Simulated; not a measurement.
# ZnF2: the cost of one run

Computed with an electronic-structure code (DFT PBE, scalar-relativistic, plane waves, PAW, unless a step's input says otherwise).

### Step 1. The starting structure

It takes space group R-3m (No. 166, trigonal). Conventional cell: a = 2.999 Å, b = 2.999 Å, c = 13.586 Å, α = 90.00°, β = 90.00°, γ = 120.00°. Around Zn (site symmetry -3m) lie 6 F at 2.07 Å. F (site symmetry 3m) is surrounded by 3 Zn at 2.07 Å.

As a file:

```
CELL_PARAMETERS angstrom
1.49948 0.86573 4.52882
-1.49948 0.86573 4.52882
0.00000 -1.73145 4.52882
ATOMIC_POSITIONS crystal
Zn 0.00000 0.00000 0.00000
F 0.75000 0.75000 0.75000
F 0.25000 0.25000 0.25000
```

This is candidate A: cadmium chloride type (R-3m, No. 166).

(A quick probe on a coarse mesh, which set the mesh and smearing, is not shown.)

### Step 3. A loose first relaxation (candidate A)

Input file input.yaml:

```yaml
crystal:
  lattice:
    - [1.4994806052, 0.865725531, 4.528815014]
    - [-1.4994806052, 0.865725531, 4.528815014]
    - [0.0, -1.7314510621, 4.528815014]
  atoms:
    - { symbol: Zn, position: [0.0, 0.0, 0.0] }
    - { symbol: F, position: [0.75, 0.75, 0.75] }
    - { symbol: F, position: [0.25, 0.25, 0.25] }
basis:
  ecutwfc: 420
kpoints:
  mp_grid: { grid: [6, 6, 6] }
hamiltonian:
  xc: pbe
scf:
  occupations: { method: gaussian, width: 0.1 }
  lower_state_search: "off"
output:
  forces: true
  stress: true
  eigenvalues: true
relax:
  adjacent_minimum: "off"
  f_tol: 0.04
  max_steps: 70
  cell: { stress_tol: 0.4 }
```

On the command line:

```bash
$ dft run input.yaml --threads 1 --pin off --max-ram 2560MiB --backend cpu --events-out ev --progress --plain --runs-dir out
```

**Question.** How long does this run take on 1 thread of Arm Neoverse V1, shared host, and how much memory does it need?

About 12 s, with a peak of 0.31 GiB.
